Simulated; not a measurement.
# CsRh3: a trial structure relaxed, part 2 of 3

Where does CsRh3 go from the start given, BiF3 (D0_3) type (Fm-3m, No. 225)?

DFT PBE, scalar-relativistic, plane waves, PAW.

### 4 The relaxation (candidate A)

input.yaml

```yaml
crystal:
  lattice:
    - [0.0, 3.323916808, 3.323916808]
    - [3.323916808, 0.0, 3.323916808]
    - [3.323916808, 3.323916808, 0.0]
  atoms:
    - { symbol: Cs, position: [0.0, 0.0, 0.0] }
    - { symbol: Rh, position: [0.5, 0.5, 0.5] }
    - { symbol: Rh, position: [0.25, 0.25, 0.25] }
    - { symbol: Rh, position: [0.75, 0.75, 0.75] }
basis:
  ecutwfc: 420
kpoints:
  mp_grid: { grid: [12, 12, 12] }
hamiltonian:
  xc: pbe
scf:
  occupations: { method: gaussian, width: 0.1 }
output:
  forces: true
  stress: true
  eigenvalues: true
relax:
  adjacent_minimum: "off"
  f_tol: 0.01
  max_steps: 80
  cell: { stress_tol: 0.05 }
```

Started as:

```sh
$ dft run input.yaml --threads 1 --pin off --max-ram 2560MiB --backend cpu --events-out ev --progress --plain --runs-dir out
```

Standard output:

```text
Warning: RAYON_NUM_THREADS=1 ignored (pool sized by the plan → 1); use --threads N
Engine: dft, aarch64-unknown-linux-gnu
Pseudopotentials: kind: paw
Pseudopotential: Cs, paw, valence charge 9, recommended cutoff 420 eV (normal), Cs.paw
Pseudopotential: Rh, paw, valence charge 17, recommended cutoff 420 eV (normal), Rh.paw
Functional definition: PBE
  parameter kappa = 0.804
  parameter beta = 0.06672455060314922
  exchange = pbe_x(kappa = kappa, mu = beta*pi^2/3)
  correlation = pbe_c(beta = beta)
Crystal: 4 atoms, lattice volume = 73.448 Å³
Basis set: ecut = 420 eV, 1459 PW (Γ), exchange–correlation on 64×64×64 points (8 copies of the dense FFT grid, shifted against one another)
Bands: 36, of which v1, the nominal top of the filled ones, is band 30 counted from 1 (29 counted from 0)
Symmetry: 48 space group operations
Space group: Fm-3m (ITA 225), of the structure as read, at distance tolerance 4.2e-5 Å
k-points: 72 of 1728
Non-local potential: Cs, projectors of the file, l = 0: 3, l = 1: 2, l = 2: 2, l = 3: 2
Non-local potential: Rh, projectors of the file, l = 0: 3, l = 1: 2, l = 2: 2, l = 3: 1
PAW form: soft (Blöchl's): semilocal exchange-correlation on the pseudo side does not see the compensation charge
PAW one-centre angular grid: Cs, 194 points (default); XC on 64 Gauss nodes
PAW one-centre angular grid: Rh, 590 points (default); XC on 64 Gauss nodes
Initial density: superposition of atomic densities (neutral atoms: chi_scale 0, normalization atom), corrected by the library's trained network
Initial wavefunctions: pseudopotential atomic-orbital guess
Functional: x = pbe(κ = 0.804, μ = 0.2195149727645171), c = pbe(β = 0.06672455060314922)
SCF iter   1: F=—  HF=-24874.508413 eV  |F-HF|=—  |Δ(HF+E_count)|=         —  Δρ=1.85e-2  dr2=8.14e-2  ethr=1.77e-3  ⟨swp⟩=5.4  Hψ=10027  notcnv=0
preconditioner: auto → Kerker (q_TF=auto, 2.638 Å⁻¹)  [metal: Δε(μ)=0.012 eV  Ē_g=6.788 eV  σ=0.100 eV  W_gap=0.07  n_scr=14 (ndim 8)  ℏωp=26.0 eV  f_vac=0.000  D(μ)=7.37/eV (n_scr^D=112)]
SCF iter   2: F=—  HF=-24874.504904 eV  |F-HF|=—  |Δ(HF+E_count)|=   3.51e-3  Δρ=9.54e-3  dr2=2.29e-2  ethr=1.36e-4  ⟨swp⟩=1.0  Hψ=3168  notcnv=0
SCF iter   3: F=—  HF=-24874.502685 eV  |F-HF|=—  |Δ(HF+E_count)|=   2.22e-3  Δρ=7.09e-4  dr2=3.95e-4  ethr=3.81e-5  ⟨swp⟩=2.1  Hψ=3536  notcnv=0  defer=2
SCF iter   4: F=—  HF=-24874.502664 eV  |F-HF|=—  |Δ(HF+E_count)|=   2.10e-5  Δρ=2.03e-4  dr2=5.42e-5  ethr=6.59e-7  ⟨swp⟩=2.3  Hψ=4596  notcnv=0  defer=2
SCF iter   5: F=—  HF=-24874.502651 eV  |F-HF|=—  |Δ(HF+E_count)|=   1.26e-5  Δρ=5.65e-5  dr2=3.53e-6  ethr=9.03e-8  ⟨swp⟩=2.1  Hψ=3415  notcnv=0  defer=2
SCF iter   6: F=—  HF=-24874.502650 eV  |F-HF|=—  |Δ(HF+E_count)|=   7.45e-7  Δρ=1.54e-5  dr2=2.21e-7  ethr=5.89e-9  ⟨swp⟩=2.5  Hψ=4025  notcnv=0  defer=2
SCF iter   7: F=-24874.502650 eV  HF=-24874.502650 eV  |F-HF|=7.14e-9  |Δ(HF+E_count)|=   3.02e-8  Δρ=3.35e-6  dr2=1.37e-8  ethr=1.67e-10  ⟨swp⟩=5.5  Hψ=8948  notcnv=0
SCF 1 converged in 7 iterations: F = -24874.502650 eV  dr2 = 1.37e-8
relax step   1: F+E_penalty+E_count = -24874.50265035 eV  Δ(F+E_penalty+E_count) = +0.000e0 eV  max|allowed force component| = 5.551e-17 eV/Å  Δτ_max = 0.0000 Å  P = -0.268 GPa  Ω = 73.448 Å³  (7 SCF iters, dr2 threshold 1.00e-7 eV, accepted)
Crystal: 4 atoms, lattice volume = 72.992 Å³
Basis set: ecut = 420 eV, 1411 PW (Γ), exchange–correlation on 64×64×64 points (8 copies of the dense FFT grid, shifted against one another)
Initial density: handed on by an earlier stage of this run
Initial wavefunctions: those handed on with the density
iter 1 solved again at ethr=2.69e-7 eV; its pass at ethr=3.10e-3 eV (dr2=1.62e-4 eV) is discarded
SCF iter   1: F=—  HF=-24874.502754 eV  |F-HF|=—  |Δ(HF+E_count)|=         —  Δρ=5.67e-4  dr2=2.06e-4  ethr=2.69e-7  ⟨swp⟩=2.1  Hψ=11321  notcnv=0
preconditioner: auto → Kerker (q_TF=auto, 2.641 Å⁻¹)  [metal: Δε(μ)=0.005 eV  Ē_g=6.829 eV  σ=0.100 eV  W_gap=0.03  n_scr=14 (ndim 8)  ℏωp=26.1 eV  f_vac=0.000  D(μ)=7.58/eV (n_scr^D=112)]
SCF iter   2: F=—  HF=-24874.502716 eV  |F-HF|=—  |Δ(HF+E_count)|=   3.83e-5  Δρ=2.97e-4  dr2=6.16e-5  ethr=2.69e-7  ⟨swp⟩=1.3  Hψ=2911  notcnv=0
SCF iter   3: F=—  HF=-24874.502694 eV  |F-HF|=—  |Δ(HF+E_count)|=   2.21e-5  Δρ=5.95e-5  dr2=4.16e-6  ethr=1.03e-7  ⟨swp⟩=2.3  Hψ=3440  notcnv=0
SCF iter   4: F=—  HF=-24874.502693 eV  |F-HF|=—  |Δ(HF+E_count)|=   1.28e-6  Δρ=1.48e-5  dr2=1.87e-7  ethr=6.94e-9  ⟨swp⟩=2.1  Hψ=3455  notcnv=0
iter 5 did not close the SCF: its close was put off for the readings that it lacked (scf_convergence_deferred on its scf_iter line)
SCF iter   5: F=-24874.502693 eV  HF=-24874.502693 eV  |F-HF|=2.82e-9  |Δ(HF+E_count)|=   2.14e-8  Δρ=2.79e-6  dr2=6.77e-9  ethr=3.11e-10  ⟨swp⟩=2.0  Hψ=3723  notcnv=0
SCF iter   6: F=-24874.502693 eV  HF=-24874.502693 eV  |F-HF|=6.04e-10  |Δ(HF+E_count)|=  8.80e-10  Δρ=1.02e-6  dr2=8.86e-10  ethr=1.13e-11  ⟨swp⟩=1.6  Hψ=7540  notcnv=0
SCF 2 converged in 6 iterations: F = -24874.502693 eV  dr2 = 8.86e-10
relax step   2: F+E_penalty+E_count = -24874.50269254 eV  Δ(F+E_penalty+E_count) = -4.219e-5 eV  max|allowed force component| = 1.619e-16 eV/Å  Δτ_max = 0.0000 Å  P = +0.346 GPa  Ω = 72.992 Å³  energy of the carried Pulay correction = +1.465e-4 eV  (6 SCF iters, dr2 threshold 1.80e-7 eV, rejected (line search))
Crystal: 4 atoms, lattice volume = 73.248 Å³
iter 1 solved again at ethr=7.93e-8 eV; its pass at ethr=3.10e-3 eV (dr2=4.76e-5 eV) is discarded
SCF iter   1: F=—  HF=-24874.502907 eV  |F-HF|=—  |Δ(HF+E_count)|=         —  Δρ=3.20e-4  dr2=6.62e-5  ethr=7.93e-8  ⟨swp⟩=2.1  Hψ=11028  notcnv=0
preconditioner: auto → Kerker (q_TF=auto, 2.639 Å⁻¹)  [metal: Δε(μ)=0.002 eV  Ē_g=6.809 eV  σ=0.100 eV  W_gap=0.01  n_scr=14 (ndim 8)  ℏωp=26.0 eV  f_vac=0.000  D(μ)=7.69/eV (n_scr^D=112)]
SCF iter   2: F=—  HF=-24874.502892 eV  |F-HF|=—  |Δ(HF+E_count)|=   1.45e-5  Δρ=1.67e-4  dr2=1.98e-5  ethr=7.93e-8  ⟨swp⟩=2.0  Hψ=3770  notcnv=0
SCF iter   3: F=—  HF=-24874.502887 eV  |F-HF|=—  |Δ(HF+E_count)|=   5.58e-6  Δρ=3.40e-5  dr2=1.37e-6  ethr=3.30e-8  ⟨swp⟩=2.5  Hψ=3507  notcnv=0
SCF iter   4: F=—  HF=-24874.502884 eV  |F-HF|=—  |Δ(HF+E_count)|=   2.38e-6  Δρ=8.49e-6  dr2=5.87e-8  ethr=2.29e-9  ⟨swp⟩=2.2  Hψ=3510  notcnv=0
SCF iter   5: F=—  HF=-24874.502884 eV  |F-HF|=—  |Δ(HF+E_count)|=   6.20e-9  Δρ=1.54e-6  dr2=2.13e-9  ethr=9.78e-11  ⟨swp⟩=2.0  Hψ=3727  notcnv=0
SCF iter   6: F=—  HF=-24874.502884 eV  |F-HF|=—  |Δ(HF+E_count)|=  2.66e-10  Δρ=5.63e-7  dr2=2.71e-10  ethr=3.55e-12  ⟨swp⟩=2.0  Hψ=4522  notcnv=0
SCF iter   7: F=-24874.502884 eV  HF=-24874.502884 eV  |F-HF|=0.00e0  |Δ(HF+E_count)|=  3.64e-11  Δρ=9.41e-8  dr2=4.33e-12  ethr=1.00e-12  ⟨swp⟩=4.3  Hψ=8493  notcnv=0
SCF 3 converged in 7 iterations: F = -24874.502884 eV  dr2 = 4.33e-12
relax step   3: F+E_penalty+E_count = -24874.50288412 eV  Δ(F+E_penalty+E_count) = -2.338e-4 eV  max|allowed force component| = 2.498e-16 eV/Å  Δτ_max = 0.0000 Å  P = -0.002 GPa  Ω = 73.248 Å³  energy of the carried Pulay correction = +6.411e-5 eV  (7 SCF iters, accepted)
Initial wavefunctions: pseudopotential atomic-orbital guess (no wavefunctions were taken with the density)
iter 1 solved again at ethr=1.73e-7 eV; its pass at ethr=3.10e-3 eV (dr2=1.04e-4 eV) is discarded
SCF iter   1: F=—  HF=-24874.502831 eV  |F-HF|=—  |Δ(HF+E_count)|=         —  Δρ=5.16e-6  dr2=3.18e-9  ethr=1.73e-7  ⟨swp⟩=3.0  Hψ=16037  notcnv=0
eigensolver tolerance schedule: the retry pair's looser diagonalisation over-reported the residual by 32534.73 of it (diagonalisation noise at an unbounded share of the residual, at the tolerance the schedule requests for it); recorded, not acted on — ethr = c·dr2/N_el stays at c = 1.0e-1
preconditioner: auto → Kerker (q_TF=auto, 2.639 Å⁻¹)  [metal: Δε(μ)=0.002 eV  Ē_g=6.809 eV  σ=0.100 eV  W_gap=0.01  n_scr=14 (ndim 8)  ℏωp=26.0 eV  f_vac=0.000  D(μ)=7.68/eV (n_scr^D=112)]
SCF iter   2: F=—  HF=-24874.502825 eV  |F-HF|=—  |Δ(HF+E_count)|=   5.17e-6  Δρ=3.14e-6  dr2=1.15e-9  ethr=5.31e-12  ⟨swp⟩=3.2  Hψ=6175  notcnv=0
iter 3 did not close the SCF: its close was put off for the readings that it lacked (scf_convergence_deferred on its scf_iter line)
SCF iter   3: F=-24874.502825 eV  HF=-24874.502825 eV  |F-HF|=7.28e-12  |Δ(HF+E_count)|=  3.78e-10  Δρ=2.45e-7  dr2=1.54e-11  ethr=1.91e-12  ⟨swp⟩=2.5  Hψ=4770  notcnv=0
iter 4 did not close the SCF: its close was put off for the readings that it lacked (scf_convergence_deferred on its scf_iter line)
SCF iter   4: F=-24874.502825 eV  HF=-24874.502825 eV  |F-HF|=7.28e-12  |Δ(HF+E_count)|=  2.18e-11  Δρ=1.18e-7  dr2=4.22e-12  ethr=1.00e-12  ⟨swp⟩=1.0  Hψ=2592  notcnv=0
iter 5 did not close the SCF: its close was put off for the readings that it lacked (scf_convergence_deferred on its scf_iter line)
SCF iter   5: F=-24874.502825 eV  HF=-24874.502825 eV  |F-HF|=3.64e-12  |Δ(HF+E_count)|=  3.64e-12  Δρ=3.43e-8  dr2=3.35e-13  ethr=1.00e-12  ⟨swp⟩=1.0  Hψ=2592  notcnv=0
iter 6 did not close the SCF: its close was put off for the readings that it lacked (scf_convergence_deferred on its scf_iter line)
SCF iter   6: F=-24874.502825 eV  HF=-24874.502825 eV  |F-HF|=3.64e-12  |Δ(HF+E_count)|=    0.00e0  Δρ=7.11e-9  dr2=3.79e-14  ethr=1.00e-12  ⟨swp⟩=1.0  Hψ=2592  notcnv=0
SCF iter   7: F=-24874.502825 eV  HF=-24874.502825 eV  |F-HF|=7.28e-12  |Δ(HF+E_count)|=  3.64e-12  Δρ=2.24e-9  dr2=3.95e-15  ethr=1.00e-12  ⟨swp⟩=1.0  Hψ=5472  notcnv=0
SCF 4 converged in 7 iterations: F = -24874.502825 eV  dr2 = 3.95e-15
relax step   4: F+E_penalty+E_count = -24874.50282544 eV  Δ(F+E_penalty+E_count) = +5.868e-5 eV  max|allowed force component| = 4.071e-16 eV/Å  Δτ_max = 0.0000 Å  P = -0.002 GPa  Ω = 73.248 Å³  stress off target by 1.88e-3 GPa  SCF on the basis re-selected at this cell (its energy is not comparable with the rows above)  (7 SCF iters)
basis re-selected at this cell: Δ(F+E_penalty+E_count) = +5.868e-5 eV, ΔP = +0.000 GPa vs the last step (what re-selecting the basis moved, of the pressure what is left beyond the Pulay correction that the steps carried, after the strain that the cell walked since its last selection, with what the two solves' SCF thresholds leave and, on support functions, any second-order correction that the steps lacked; it is no measure of the basis error at this ecutwfc). This SCF's stress stands 1.88e-3 GPa from its target on what of the cell is left free (relax.cell.stress_tol is 5.00e-2 GPa) and its largest allowed force component is 4.07e-16 eV/Å (relax.f_tol is 1.00e-2 eV/Å): within both
SCF converged after 7 iterations
Free energy (F): -24874.502825 eV
Harris-Foulkes:  -24874.502825 eV  (|F-HF|=7.28e-12)
Internal energy: -24874.464443 eV  (E = F + TS)
E sigma→0 (E₀):  -24874.483634 eV
Entropy (-TS):   -0.038383 eV (-9.596 meV/atom)
Fermi energy:    16.624015 eV
--- Per-component energies (eV) ---
  E_band       = -436.775760
  E_kinetic    = 1871.431336
  E_local      = -6165.112260  (includes V_loc(G=0)·N_el)
  E_nonlocal   = 1108.120855
  E_hartree    = 2276.763256
  E_xc         = -838.879164
  E_vxc        = -960.882406  (∫ρ·V_xc dr)
  E_paw        = -15833.954090  (= ΣΔE_a)
  E_vpaw       = -843.862435  (= ΣTr[D̂ρ^β])
  E_aug_tail   = 0.002635  (compensation charges beyond the density's cutoff)
  E_ewald      = -7292.837010
  E_smearing   = -0.038383  (= −TS)
  E_closure    = 0.000000  (closes the sum)
  Σ components = -24874.502825   (vs F -24874.502825, Δ=0.00e0)
--- Forces (eV/Å), atoms counted from 1 ---
  atom   1  Cs    -0.00000000     0.00000000     0.00000000
  atom   2  Rh     0.00000000    -0.00000000    -0.00000000
  atom   3  Rh     0.00000000     0.00000000    -0.00000000
  atom   4  Rh    -0.00000000     0.00000000     0.00000000
  max |Σ_I F_I| component: 9.25e-17 eV/Å
--- Stress (GPa, compression-positive) ---
       -0.001883       0.000000      -0.000000
        0.000000      -0.001883       0.000000
       -0.000000       0.000000      -0.001883
  P = ⅓ Tr σ = -0.0019 GPa (-0.019 kbar)
--- Band table (eV; the first three rows and the last of 72) ---
  k-point 0: bands = ["-61.1313", "-60.9915", "-60.9891", "-29.0667", "-29.0667", "-29.0667", "-28.9544", "-28.9544", "-28.9544", "-28.8838", "-28.8838", "-28.8838", "-4.9994", "7.5938", "7.5938", "7.5938", "12.5438", "12.8135", "12.8135", "14.2312", "14.2312", "14.2312", "15.6984", "15.6984", "15.6984", "15.7398", "15.7398", "15.7398", "16.3334", "16.3334", "16.5215", "16.5215", "20.9848", "20.9848", "20.9848", "22.6117"]
  k-point 1: bands = ["-61.1311", "-60.9916", "-60.9892", "-29.0679", "-29.0679", "-29.0673", "-28.9532", "-28.9532", "-28.9512", "-28.8865", "-28.8839", "-28.8839", "-4.9930", "7.5342", "7.5908", "7.5908", "12.7192", "12.8753", "12.8753", "14.1738", "14.2080", "14.2080", "15.2642", "15.4632", "15.4632", "15.9390", "15.9390", "16.2105", "16.3215", "16.3215", "16.5408", "16.5408", "20.3799", "20.9412", "20.9412", "22.8890"]
  k-point 2: bands = ["-61.1306", "-60.9918", "-60.9895", "-29.0709", "-29.0709", "-29.0683", "-28.9500", "-28.9500", "-28.9432", "-28.8940", "-28.8840", "-28.8840", "-4.9754", "7.3876", "7.5831", "7.5831", "13.0524", "13.0524", "13.1826", "13.9708", "14.1502", "14.1502", "15.0546", "15.2294", "15.2294", "15.9917", "15.9917", "16.3051", "16.3051", "16.5541", "16.6424", "16.6424", "19.3692", "20.8123", "20.8123", "23.0812"]
  k-point 71: bands = ["-61.1277", "-60.9921", "-60.9921", "-29.1016", "-29.0685", "-29.0685", "-28.9605", "-28.9162", "-28.9162", "-28.8990", "-28.8990", "-28.8888", "-4.8811", "7.2742", "7.2742", "7.5748", "13.0366", "13.5392", "13.5392", "14.0083", "14.2710", "14.4107", "14.4107", "15.0960", "15.4729", "15.5104", "15.5104", "15.7193", "16.4615", "16.4615", "16.8806", "18.7369", "18.9657", "19.7929", "19.7929", "23.1717"]
--- Relaxed structure (3 steps of the walk, 2 accepted, 1 SCFs on fresh bases) ---
  F+E_penalty+E_count = -24874.50282544 eV   max|allowed force component| = 4.071e-16 eV/Å   (the final SCF, on the basis selected at the relaxed cell)
  cell:  # Å, volume = 73.2480 Å³
    - [-1.1146126321959102e-35, 3.320895418034194, 3.320895418034194]
    - [3.320895418034194, -1.1942278202099039e-35, 3.320895418034194]
    - [3.320895418034194, 3.320895418034194, -7.96151880139936e-37]
  atoms:
    - { symbol: Cs, position: [-2.2086455457207275e-35, -6.601417087978277e-37, 3.083804839669846e-35] }
    - { symbol: Rh, position: [0.49999999999999994, 0.49999999999999994, 0.49999999999999994] }
    - { symbol: Rh, position: [0.24999999999999997, 0.24999999999999997, 0.24999999999999997] }
    - { symbol: Rh, position: [0.7499999999999999, 0.7499999999999999, 0.7499999999999999] }
```

It took 43 s on 1 thread of Arm Neoverse V1, shared host; peak memory 0.44 GiB.

Relaxation path:

```
step  E - E(step 1) (eV/cell)  largest force component (eV/Å)  pressure (GPa)  volume (Å³)
   1                   0.0000                          0.0000           -0.27        73.45
   2                   0.0000                          0.0000            0.35        72.99
   3                  -0.0002                          0.0000            0.00        73.25
   4                  -0.0002                          0.0000            0.00        73.25
```

Step 1 is the start. Step 4 repeats the geometry before it on a plane-wave basis chosen anew for that cell, so its energy need not be comparable with the rows above. Step 2 was tried and not accepted.

Lengths and angles in the start's conventional setting:

|  | before | after | change |
| --- | --- | --- | --- |
| a (Å) | 6.648 | 6.642 | -0.1 % |
| b (Å) | 6.648 | 6.642 | -0.1 % |
| c (Å) | 6.648 | 6.642 | -0.1 % |
| volume (Å³/atom) | 18.36 | 18.31 | -0.3 % |
| shortest distance (Å) | 2.879 | 2.876 | -0.1 % |
| space group (0.01 Å) | Fm-3m | Fm-3m | same |

Forces and stress were held to the start's 48 operations: a distortion of lower symmetry was not tested.

### 5 Variant: mp_grid.shift [0.5, 0.5, 0.5]

input.yaml

```yaml
crystal:
  lattice:
    - [0.0, 3.320895418, 3.320895418]
    - [3.320895418, 0.0, 3.320895418]
    - [3.320895418, 3.320895418, 0.0]
  atoms:
    - { symbol: Cs, position: [0.0, 0.0, 0.0] }
    - { symbol: Rh, position: [0.5, 0.5, 0.5] }
    - { symbol: Rh, position: [0.25, 0.25, 0.25] }
    - { symbol: Rh, position: [0.75, 0.75, 0.75] }
basis:
  ecutwfc: 420
kpoints:
  mp_grid: { grid: [12, 12, 12], shift: [0.5, 0.5, 0.5] }
hamiltonian:
  xc: pbe
scf:
  occupations: { method: gaussian, width: 0.1 }
output:
  forces: true
  eigenvalues: true
  stress: true
```

Started as:

```sh
$ dft run input.yaml --threads 1 --pin off --max-ram 2560MiB --backend cpu --events-out ev --progress --plain --runs-dir out
```

Standard output, cut to the lines that bear on the results:

```text
Warning: crystal.symmetry: narrowed to the stabiliser of the k-point mesh — unitary ops 48 → 12; excluded 36 operations that carry a point of the 12×12×12 mesh (shift [0.5, 0.5, 0.5]) off the mesh (the run samples exactly the mesh kpoints.mp_grid names, as under crystal.symmetry.detect: [...]
Warning: RAYON_NUM_THREADS=1 ignored (pool sized by the plan → 1); use --threads N
[...]
[... 3 set-up lines as earlier in the session ...]
[...]
Free energy (F): -24874.502792 eV
[...]
E sigma→0 (E₀):  -24874.483139 eV
Entropy (-TS):   -0.039306 eV (-9.827 meV/atom)
Fermi energy:    16.626748 eV
[...]
--- Forces (eV/Å), atoms counted from 1 ---
  atom   1  Cs    -0.00000000    -0.00000000    -0.00000000
  atom   2  Rh     0.00000000    -0.00000000     0.00000000
  atom   3  Rh     0.00179989     0.00179989     0.00179989
  atom   4  Rh    -0.00179989    -0.00179989    -0.00179989
[...]
--- Stress (GPa, compression-positive) ---
       -0.012120       0.002327       0.002327
        0.002327      -0.012120       0.002327
        0.002327       0.002327      -0.012120
  P = ⅓ Tr σ = -0.0121 GPa (-0.121 kbar)
--- Band table (eV; the first three rows and the last of 182) ---
[...]
```

Run time: 24 s. Hardware: 1 thread of Arm Neoverse V1, shared host; peak memory 0.58 GiB.

```
    run     ending  energy change  pressure (GPa)  gap (eV)  force (eV/Å)  cycles  time
 step 4  converged              0             0.0      0.00          0.00       -  43 s
variant  converged   0.0 meV/atom             0.0      0.00          0.00       7  24 s
```

Changing the k-point mesh leaves the energy as it was (0.0 meV/atom).

### 6 Reference for the rattle test (candidate A)

input.yaml

```yaml
crystal:
  lattice:
    - [-3.320895418, 0.0, -3.320895418]
    - [-3.320895418, -3.320895418, 0.0]
    - [-6.6417908361, 3.320895418, 3.320895418]
  atoms:
    - { symbol: Cs, position: [0.5, 0.5, 0.5] }
    - { symbol: Cs, position: [0.0, 1.0, 0.0] }
    - { symbol: Rh, position: [0.25, 0.25, 0.25] }
    - { symbol: Rh, position: [0.75, 0.75, 0.75] }
    - { symbol: Rh, position: [0.625, 0.625, 0.125] }
    - { symbol: Rh, position: [0.125, 0.125, 0.625] }
    - { symbol: Rh, position: [0.875, 0.875, 0.375] }
    - { symbol: Rh, position: [0.375, 0.375, 0.875] }
basis:
  ecutwfc: 420
kpoints:
  mp_grid: { grid: [6, 6, 6] }
hamiltonian:
  xc: pbe
scf:
  occupations: { method: gaussian, width: 0.1 }
output:
  forces: true
  stress: true
  eigenvalues: true
```

Started as:

```sh
$ dft run input.yaml --threads 1 --pin off --max-ram 2560MiB --backend cpu --events-out ev --progress --plain --runs-dir out
```

Standard output, cut to the lines that bear on the results:

```text
[...]
SCF converged after 7 iterations
Free energy (F): -49748.984706 eV
[...]
E sigma→0 (E₀):  -49748.942809 eV
Entropy (-TS):   -0.083793 eV (-10.474 meV/atom)
Fermi energy:    16.626366 eV
[...]
--- Forces (eV/Å), atoms counted from 1 ---
  atom   1  Cs     0.00000000     0.00000000    -0.00000000
  atom   2  Cs     0.00000000     0.00000000     0.00000000
  atom   3  Rh     0.00000000     0.00000000     0.00000000
[...]
  atom   5  Rh    -0.01690488     0.01690488     0.01690488
  atom   6  Rh    -0.01690488     0.01690488     0.01690488
  atom   7  Rh     0.01690488    -0.01690488    -0.01690488
  atom   8  Rh     0.01690488    -0.01690488    -0.01690488
[...]
--- Stress (GPa, compression-positive) ---
        0.034138      -0.121627      -0.121627
       -0.121627       0.034138       0.121627
       -0.121627       0.121627       0.034138
  P = ⅓ Tr σ = 0.0341 GPa (0.341 kbar)
--- Band table (eV; the first three rows and the last of 32) ---
[...]
```

Run time: 21 s. Hardware: 1 thread of Arm Neoverse V1, shared host; peak memory 0.54 GiB.

The cell is 2 times the relaxed one, so that distortions of longer period can show.

[end of part 2 of 3]
